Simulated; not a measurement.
# EuPtSi3 (I4mm): the volume at zero pressure, part 3 of 4

Where does the pressure of EuPtSi3 (I4mm) vanish?

DFT r²SCAN, scalar-relativistic, plane waves, PAW.

## 4. A new volume, run 3

Contents of input.yaml:

```yaml
crystal:
  lattice:
    - [-2.1448674501, 2.1448674501, 4.8846531171]
    - [2.1448674501, -2.1448674501, 4.8846531171]
    - [2.1448674501, 2.1448674501, -4.8846531171]
  atoms:
    - { symbol: Eu, position: [0.5763795501, 0.5763795501, 0.0], spin: 7.4 }
    - { symbol: Si, position: [0.8383749877, 0.3383749877, 0.5] }
    - { symbol: Si, position: [0.3383749877, 0.8383749877, 0.5] }
    - { symbol: Si, position: [0.9791127961, 0.9791127961, 0.0] }
    - { symbol: Pt, position: [0.2255546783, 0.2255546783, 0.0] }
basis:
  ecutwfc: 500
  ecutrho_ratio: 4
kpoints:
  mp_grid: { grid: [14, 14, 14] }
hamiltonian:
  xc: r2scan
scf:
  occupations: { method: gaussian, width: 0.05 }
output:
  forces: true
  stress: true
  eigenvalues: true
  populations: true
magnetization:
  spin_polarized: true
relax:
  f_tol: 0.01
  max_steps: 40
  cell: { stress_tol: 0.1, fix: [volume] }
```

Launch:

```sh
dft run input.yaml --threads 4 --pin off --max-ram 10240MiB --backend cpu --events-out ev --progress --plain --runs-dir out
```

What it wrote:

```text
Warning: where an SCF of this run starts from atoms to list the orders of its open shells, Eu (site 0, from 0) starts with 6.32 μB on its 4f shell and 0.68 μB on its 5d shell, in the place of the 7.40 μB that the deck gives it: its open shells can hold no more by Hund's first rule. To start from spheres of the given moment, type scf.initial_density.shell_occupations: []
Warning: RAYON_NUM_THREADS=4 ignored (pool sized by the plan → 4); use --threads N
Eu: projections on atomic orbitals take those of the free atom [Kr 4d10] 4f7 5s2 5p6 5d0 6s2, of charge +0.00 (hamiltonian.pseudopotentials.projection_atoms); the dataset's partial waves leave at most 1.0e-3 of an orbital's norm unspanned inside its sphere
Engine: dft, x86_64-unknown-linux-gnu
Pseudopotentials: kind: paw
Pseudopotential: Eu, paw, valence charge 17, recommended cutoff 500 eV (meta_gga), Eu.paw
Pseudopotential: Si, paw, valence charge 4, recommended cutoff 500 eV (meta_gga), Si.paw
Pseudopotential: Pt, paw, valence charge 18, recommended cutoff 500 eV (meta_gga), Pt.paw
Functional definition: r2SCAN
  parameter k0 = 0.174
  parameter k1 = 0.065
  parameter a1 = 4.9479
  exchange = r2scan_x(k0 = k0, k1 = k1, a1 = a1)
  correlation = r2scan_c
Crystal: 5 atoms, lattice volume = 89.887 Å³
Basis set: ecut = 500 eV, 2289 PW (Γ), exchange–correlation on 180×180×180 points (64 copies of the dense FFT grid, shifted against one another)
Bands: 33, of which v1, the nominal top of the filled ones, is band 24 counted from 1 (23 counted from 0)
Symmetry: 8 space group operations
Space group: I4mm (ITA 107), of the structure as read, at distance tolerance 4.5e-5 Å
Magnetic group: BNS 107.227 (UNI 887), of the structure as read, at distance tolerance 4.5e-5 Å
k-points: 244 of 2744 (time reversal used)
Non-local potential: Eu, projectors of the file, l = 0: 3, l = 1: 2, l = 2: 2, l = 3: 3
Non-local potential: Si, projectors of the file, l = 0: 2, l = 1: 2, l = 2: 2
Non-local potential: Pt, projectors of the file, l = 0: 3, l = 1: 2, l = 2: 2, l = 3: 1
PAW form: soft (Blöchl's): semilocal exchange-correlation on the pseudo side does not see the compensation charge
PAW frozen core: Eu, regenerated for the run's functional (the file was generated under x = pbe(κ = 0.804, μ = 0.2195149727645171), c = pbe(β = 0.06672455060314922))
PAW frozen core: Si, regenerated for the run's functional (the file was generated under x = pbe(κ = 0.804, μ = 0.2195149727645171), c = pbe(β = 0.06672455060314922))
PAW frozen core: Pt, regenerated for the run's functional (the file was generated under x = pbe(κ = 0.804, μ = 0.2195149727645171), c = pbe(β = 0.06672455060314922))
PAW one-centre angular grid: Eu, 2702 points (default); XC on 160 Gauss nodes
PAW one-centre angular grid: Si, 302 points (default); XC on 160 Gauss nodes
PAW one-centre angular grid: Pt, 590 points (default); XC on 160 Gauss nodes
Initial density: superposition of atomic densities (chi_scale 0.1, normalization cell)
Starting moments: Σ|m| = 7.4 μB on 1 of 5 sites
Initial wavefunctions: pseudopotential atomic-orbital guess
Functional: x = r2scan, c = r2scan; τ floored in thin density (d = 2e-4 eV/Å³)
SCF iter   1: F=—  HF=-23237.711405 eV  |F-HF|=—  |Δ(HF+E_count)|=         —  Δρ=4.21e-2 (↑4.21e-2 ↓3.48e-2)  dr2=5.13e0  dr2_τ=5.19e-2  dr2_m=3.50e-1  M=6.645 μB ∫|m|=6.906 μB  β_m=1.00  ethr=3.10e-3  ⟨swp⟩=6.9  Hψ=73868  notcnv=0
Mixer restart at iter 1: flushing history
preconditioner: auto → Kerker (q_TF=auto, 2.449 Å⁻¹)  [metal: Δε(μ)=0.003 eV  Ē_g=10.603 eV  σ=0.050 eV  W_gap=0.03  n_scr=30 (ndim 8)  ℏωp=23.8 eV  f_vac=0.000  D(μ)=3.61/eV (n_scr^D=32)]
spin=Collinear: Kerker preconditioning applied to the charge; magnetization (m = ρ↑ − ρ↓) channel mixes plain (no charge-response kernel on spin).
SCF iter   2: F=—  HF=-23237.614390 eV  |F-HF|=—  |Δ(HF+E_count)|=   9.70e-2  Δρ=1.74e-2 (↑1.71e-2 ↓1.74e-2)  dr2=1.11e0  dr2_τ=2.61e-2  dr2_m=1.62e-3  M=6.550 μB ∫|m|=6.886 μB  β_m=1.00  ethr=3.10e-3  ⟨swp⟩=2.3  Hψ=31585  notcnv=0  defer=659  κ⁻¹=1.0e0(r=1)
SCF iter   3: F=—  HF=-23237.724567 eV  |F-HF|=—  |Δ(HF+E_count)|=   1.10e-1  Δρ=9.20e-3 (↑9.20e-3 ↓9.15e-3)  dr2=2.31e-1  dr2_τ=2.16e-3  dr2_m=5.13e-4  M=6.551 μB ∫|m|=6.910 μB  β_m=1.00  ethr=2.35e-3  ⟨swp⟩=2.9  Hψ=28178  notcnv=0  defer=664  κ⁻¹=6.4e-2(r=2)
SCF iter   4: F=—  HF=-23237.854748 eV  |F-HF|=—  |Δ(HF+E_count)|=   1.30e-1  Δρ=6.76e-3 (↑6.76e-3 ↓6.02e-3)  dr2=1.16e-1  dr2_τ=7.83e-4  dr2_m=7.64e-4  M=6.590 μB ∫|m|=6.946 μB  β_m=1.00  ethr=4.91e-4  ⟨swp⟩=2.7  Hψ=27588  notcnv=0  defer=752  κ⁻¹=5.2e-3(r=3)
SCF iter   5: F=—  HF=-23237.998066 eV  |F-HF|=—  |Δ(HF+E_count)|=   1.43e-1  Δρ=3.86e-3 (↑3.86e-3 ↓3.05e-3)  dr2=4.37e-2  dr2_τ=4.42e-4  dr2_m=2.70e-4  M=6.662 μB ∫|m|=6.996 μB  β_m=1.00  ethr=2.47e-4  ⟨swp⟩=3.4  Hψ=33373  notcnv=0  defer=762  κ⁻¹=6.9e-4(r=4)
SCF iter   6: F=—  HF=-23238.059369 eV  |F-HF|=—  |Δ(HF+E_count)|=   6.13e-2  Δρ=2.11e-3 (↑2.11e-3 ↓2.00e-3)  dr2=2.03e-2  dr2_τ=1.28e-4  dr2_m=1.02e-4  M=6.701 μB ∫|m|=7.012 μB  β_m=1.00  ethr=9.30e-5  ⟨swp⟩=3.5  Hψ=33524  notcnv=0  defer=767  κ⁻¹=2.0e-4(r=5)
SCF iter   7: F=—  HF=-23238.083628 eV  |F-HF|=—  |Δ(HF+E_count)|=   2.43e-2  Δρ=9.71e-4 (↑9.71e-4 ↓7.02e-4)  dr2=3.89e-3  dr2_τ=2.04e-5  dr2_m=1.02e-4  M=6.740 μB ∫|m|=7.025 μB  β_m=1.00  ethr=4.31e-5  ⟨swp⟩=3.9  Hψ=36103  notcnv=0  defer=807  κ⁻¹=6.7e-5(r=6)
SCF iter   8: F=—  HF=-23238.083356 eV  |F-HF|=—  |Δ(HF+E_count)|=   2.72e-4  Δρ=6.35e-4 (↑6.31e-4 ↓6.35e-4)  dr2=1.20e-3  dr2_τ=1.45e-5  dr2_m=1.54e-6  M=6.752 μB ∫|m|=7.031 μB  β_m=1.00  ethr=8.27e-6  ⟨swp⟩=2.5  Hψ=30708  notcnv=0  defer=1151  κ⁻¹=4.2e-5(r=7)
SCF iter   9: F=—  HF=-23238.083773 eV  |F-HF|=—  |Δ(HF+E_count)|=   4.17e-4  Δρ=4.58e-4 (↑4.58e-4 ↓2.80e-4)  dr2=2.57e-4  dr2_τ=2.56e-6  dr2_m=2.15e-5  M=6.752 μB ∫|m|=7.032 μB  β_m=1.00  ethr=2.55e-6  ⟨swp⟩=2.2  Hψ=28503  notcnv=0  defer=1178  κ⁻¹=2.0e-5(r=8)
SCF iter  10: F=—  HF=-23238.084326 eV  |F-HF|=—  |Δ(HF+E_count)|=   5.52e-4  Δρ=2.84e-4 (↑2.84e-4 ↓1.21e-4)  dr2=1.09e-4  dr2_τ=5.70e-7  dr2_m=1.02e-5  M=6.746 μB ∫|m|=7.027 μB  β_m=1.00  ethr=5.46e-7  ⟨swp⟩=2.0  Hψ=29213  notcnv=0  defer=1182  κ⁻¹=9.3e-6(r=8)
SCF iter  11: F=—  HF=-23238.084443 eV  |F-HF|=—  |Δ(HF+E_count)|=   1.17e-4  Δρ=1.25e-4 (↑1.25e-4 ↓1.09e-4)  dr2=3.47e-5  dr2_τ=4.89e-7  dr2_m=3.27e-7  M=6.744 μB ∫|m|=7.025 μB  β_m=1.00  ethr=2.33e-7  ⟨swp⟩=2.0  Hψ=27638  notcnv=0  defer=1182  κ⁻¹=4.1e-5(r=8)
SCF iter  12: F=—  HF=-23238.084466 eV  |F-HF|=—  |Δ(HF+E_count)|=   2.32e-5  Δρ=7.12e-5 (↑7.12e-5 ↓5.30e-5)  dr2=1.13e-5  dr2_τ=1.11e-7  dr2_m=5.22e-7  M=6.745 μB ∫|m|=7.025 μB  β_m=1.00  ethr=7.39e-8  ⟨swp⟩=2.3  Hψ=26373  notcnv=0  defer=1181  κ⁻¹=2.2e-5(r=8)
SCF iter  13: F=—  HF=-23238.084483 eV  |F-HF|=—  |Δ(HF+E_count)|=   1.69e-5  Δρ=3.58e-5 (↑3.58e-5 ↓2.49e-5)  dr2=3.38e-6  dr2_τ=1.43e-8  dr2_m=2.36e-7  M=6.744 μB ∫|m|=7.024 μB  β_m=1.00  ethr=2.40e-8  ⟨swp⟩=2.0  Hψ=26295  notcnv=0  defer=1181  κ⁻¹=1.4e-5(r=8)
SCF iter  14: F=—  HF=-23238.084486 eV  |F-HF|=—  |Δ(HF+E_count)|=   2.92e-6  Δρ=2.28e-5 (↑2.28e-5 ↓1.58e-5)  dr2=1.20e-6  dr2_τ=5.23e-9  dr2_m=3.60e-8  M=6.744 μB ∫|m|=7.024 μB  β_m=1.00  ethr=7.19e-9  ⟨swp⟩=2.1  Hψ=25774  notcnv=0  defer=1180  κ⁻¹=1.5e-5(r=8)
SCF iter  15: F=—  HF=-23238.084486 eV  |F-HF|=—  |Δ(HF+E_count)|=   1.91e-7  Δρ=7.75e-6 (↑7.75e-6 ↓5.49e-6)  dr2=7.09e-8  dr2_τ=1.18e-9  dr2_m=7.13e-9  M=6.744 μB ∫|m|=7.024 μB  β_m=1.00  ethr=2.55e-9  ⟨swp⟩=2.0  Hψ=27679  notcnv=0  defer=1180  κ⁻¹=7.6e-6(r=8)
SCF iter  16: F=—  HF=-23238.084486 eV  |F-HF|=—  |Δ(HF+E_count)|=   3.25e-8  Δρ=4.50e-6 (↑4.50e-6 ↓3.96e-6)  dr2=3.48e-8  dr2_τ=5.80e-10  dr2_m=1.39e-9  M=6.744 μB ∫|m|=7.024 μB  β_m=1.00  ethr=1.51e-10  ⟨swp⟩=2.0  Hψ=25617  notcnv=0  defer=1180  κ⁻¹=5.0e-6(r=8)
SCF iter  17: F=—  HF=-23238.084486 eV  |F-HF|=—  |Δ(HF+E_count)|=  5.68e-10  Δρ=5.70e-6 (↑5.70e-6 ↓1.34e-6)  dr2=3.34e-8  dr2_τ=9.27e-11  dr2_m=6.13e-9  M=6.744 μB ∫|m|=7.024 μB  β_m=1.00  ethr=7.41e-11  ⟨swp⟩=2.1  Hψ=25711  notcnv=0  defer=1180  κ⁻¹=7.8e-6(r=8)
SCF iter  18: F=-23238.084486 eV  HF=-23238.084486 eV  |F-HF|=1.86e-8  |Δ(HF+E_count)|=   3.60e-8  Δρ=4.62e-6 (↑4.62e-6 ↓8.19e-7)  dr2=2.23e-8  dr2_τ=2.44e-11  dr2_m=3.95e-9  M=6.744 μB ∫|m|=7.024 μB  ethr=7.10e-11  ⟨swp⟩=10.4  Hψ=79086  notcnv=0
SCF 1 converged in 18 iterations: F = -23238.084486 eV  dr2 = 2.23e-8
relax step   1: F+E_penalty+E_count = -23238.08448622 eV  Δ(F+E_penalty+E_count) = +0.000e0 eV  max|allowed force component| = 3.946e-2 eV/Å  Δτ_max = 0.0000 Å  P = -0.277 GPa  Ω = 89.887 Å³  fix = [volume]  reactions: volume -0.277 GPa  (18 SCF iters, dr2 threshold 1.00e-7 eV, accepted)
[... 15 lines left out ...]
relax step   2: F+E_penalty+E_count = -23238.08458172 eV  Δ(F+E_penalty+E_count) = -9.550e-5 eV  max|allowed force component| = 9.098e-3 eV/Å  Δτ_max = 0.0030 Å  P = -0.315 GPa  Ω = 89.887 Å³  energy of the carried Pulay correction = +1.155e-15 eV  fix = [volume]  reactions: volume -0.315 GPa  (8 SCF iters, dr2 threshold 9.73e-8 eV, accepted)
[... 16 lines left out ...]
relax step   3: F+E_penalty+E_count = -23238.08458364 eV  Δ(F+E_penalty+E_count) = -1.915e-6 eV  max|allowed force component| = 9.061e-3 eV/Å  Δτ_max = 0.0000 Å  P = -0.315 GPa  Ω = 89.887 Å³  fix = [volume]  reactions: volume -0.315 GPa  stress off target by 3.73e-2 GPa on what of the cell is left free  SCF on the basis re-selected at this cell (its energy is not comparable with the rows above)  (10 SCF iters)
basis re-selected at this cell: Δ(F+E_penalty+E_count) = -1.915e-6 eV, ΔP = +0.000 GPa vs the last step (what re-selecting the basis moved, of the pressure what is left beyond the Pulay correction that the steps carried, after the strain that the cell walked since its last selection, with what the two solves' SCF thresholds leave and, on support functions, any second-order correction that the steps lacked; it is no measure of the basis error at this ecutwfc). This SCF's stress stands 3.73e-2 GPa from its target on what of the cell is left free (relax.cell.stress_tol is 1.00e-1 GPa) and its largest allowed force component is 9.06e-3 eV/Å (relax.f_tol is 1.00e-2 eV/Å): within both
SCF converged after 10 iterations
Stability not checked: this state was not tested for a lower state beside it, because the mixer in use, unlike msr1, does not test its closes by its own steps (another_mixer; see scf.mixing.algorithm and scf.lower_state_search)
Magnetization: 6.7449 μB (26.8725 up, 20.1275 down)
Absolute magnetization: 7.0248 μB (∫|ρ↑−ρ↓|, with the PAW one-centre terms)
Spin contamination: 0.1422 ħ² per cell (⟨S²⟩ above its minimum at these occupations)
Per-site moments (μB) at R_I (Å): [(6.7229928945717035, 1.3058230398345119), (-0.023298671535678248, 0.9952530883588128), (-0.023298671535678255, 0.9952530883588128), (-0.019173624002150547, 0.9930414193660553), (-0.018690854566176703, 0.9930414193660553)]
Free energy (F): -23238.084584 eV
Harris-Foulkes:  -23238.084584 eV  (|F-HF|=4.73e-11)
Internal energy: -23238.081950 eV  (E = F + TS)
E sigma→0 (E₀):  -23238.083267 eV
Entropy (-TS):   -0.002633 eV (-0.527 meV/atom)
Fermi energy:    13.388915 eV
--- Per-component energies (eV) ---
  E_band       = -232.761116
  E_kinetic    = 1119.493423
  E_local      = -4520.533240  (includes V_loc(G=0)·N_el)
  E_nonlocal   = 736.473735
  E_hartree    = 1816.085590
  E_xc         = -582.255108
  E_vxc        = -723.113517  (∫ρ·V_xc dr)
  E_paw        = -17440.327021  (= ΣΔE_a)
  E_vpaw       = -518.995414  (= ΣTr[D̂ρ^β])
  E_aug_tail   = 0.000167  (compensation charges beyond the density's cutoff)
  E_vtau       = 41.742812  (kinetic-family band-sum trace: ∫τ·v_τ [+ j·A + Jᵃ·Aᵃ] dr)
  E_ewald      = -4366.839446
  E_core_change = -0.180050  (= ΣΔE_core)
  E_smearing   = -0.002633  (= −TS)
  E_closure    = -0.000000  (closes the sum)
  Σ components = -23238.084584   (vs F -23238.084584, Δ=0.00e0)
--- Forces (eV/Å), atoms counted from 1 ---
  atom   1  Eu     0.00000000     0.00000000    -0.00905961
  atom   2  Si    -0.00000000     0.00000000     0.00859943
  atom   3  Si     0.00000000     0.00000000     0.00859943
  atom   4  Si    -0.00000000     0.00000000    -0.00188696
  atom   5  Pt     0.00000000    -0.00000000    -0.00624593
  max |Σ_I F_I| component: 6.36e-6 eV/Å
--- Stress (GPa, compression-positive) ---
       -0.295856      -0.000000      -0.000000
       -0.000000      -0.295856       0.000000
       -0.000000       0.000000      -0.351837
  P = ⅓ Tr σ = -0.3145 GPa (-3.145 kbar)
--- Band table (eV; the first three rows and the last of 488) ---
  k-point 0 ↑: bands = ["-88.1443", "-41.7582", "-41.7582", "-41.7541", "-29.2154", "-7.4695", "-7.3407", "-7.3407", "0.5414", "5.9820", "6.0455", "7.2303", "7.2303", "8.6628", "8.9501", "9.7041", "9.9032", "10.8613", "10.8613", "12.6377", "12.6377", "12.9166", "12.9166", "12.9855", "13.0311", "13.0688", "13.8768", "13.9128", "13.9128", "14.9595", "16.6915", "17.6861", "17.6861"]
[... 3 lines left out ...]
--- Relaxed structure (2 steps of the walk, 2 accepted, 1 SCFs on fresh bases) ---
  F+E_penalty+E_count = -23238.08458364 eV   max|allowed force component| = 9.061e-3 eV/Å   (the final SCF, on the basis selected at the relaxed cell)
  cell:  # Å, volume = 89.8865 Å³
    - [-2.143961632467359, 2.143961632467359, 4.888781492857268]
    - [2.143961632467359, -2.143961632467359, 4.888781492857268]
    - [2.143961632467359, 2.143961632467359, -4.888781492857268]
  atoms:
    - { symbol: Eu, position: [0.5766419967619796, 0.5766419967619796, -3.136405208913551e-34] }
    - { symbol: Si, position: [0.8384345578286219, 0.33843455782862203, 0.49999999999999994] }
    - { symbol: Si, position: [0.33843455782862203, 0.8384345578286219, 0.49999999999999994] }
    - { symbol: Si, position: [0.9790359312172071, 0.9790359312172071, -1.1508245784907171e-33] }
    - { symbol: Pt, position: [0.2252499562635694, 0.2252499562635694, 1.100683773879176e-34] }
--- Löwdin populations: 5 sites ---
  site symbol       q [e]    m [muB]
     0     Eu     17.1282     6.8992
     1     Si      3.9653    -0.0455
     2     Si      3.9653    -0.0455
     3     Si      4.0280    -0.0419
     4     Pt     17.5643    -0.0199
  spilling = 0.007422 (of n_electrons = 47.000000)
```

Wall time 18 min (4 threads of AMD EPYC (Zen 3), shared host); peak memory 1.8 GiB.

The steps of the relaxation:

| step | energy from step 1 (meV/atom) | largest force component (eV/Å) | pressure (GPa) | volume (Å³/atom) |
| --- | --- | --- | --- | --- |
| 1 | 0.0 | 0.039 | -0.28 | 17.977 |
| 2 | 0.0 | 0.009 | -0.31 | 17.977 |
| 3 | 0.0 | 0.009 | -0.31 | 17.977 |

Step 1 is the start. Step 3 repeats the geometry before it on a plane-wave basis chosen anew for the final cell, which leaves the energy as it was. The run keeps the 8 symmetry operations that it found, so it can't reach a distortion that breaks them.

This gives: volume 17.977 Å³/atom, pressure -0.31 GPa, no gap, moments in the atoms' spheres Eu 6.72 μB.

(Continued in part 4 of 4.)
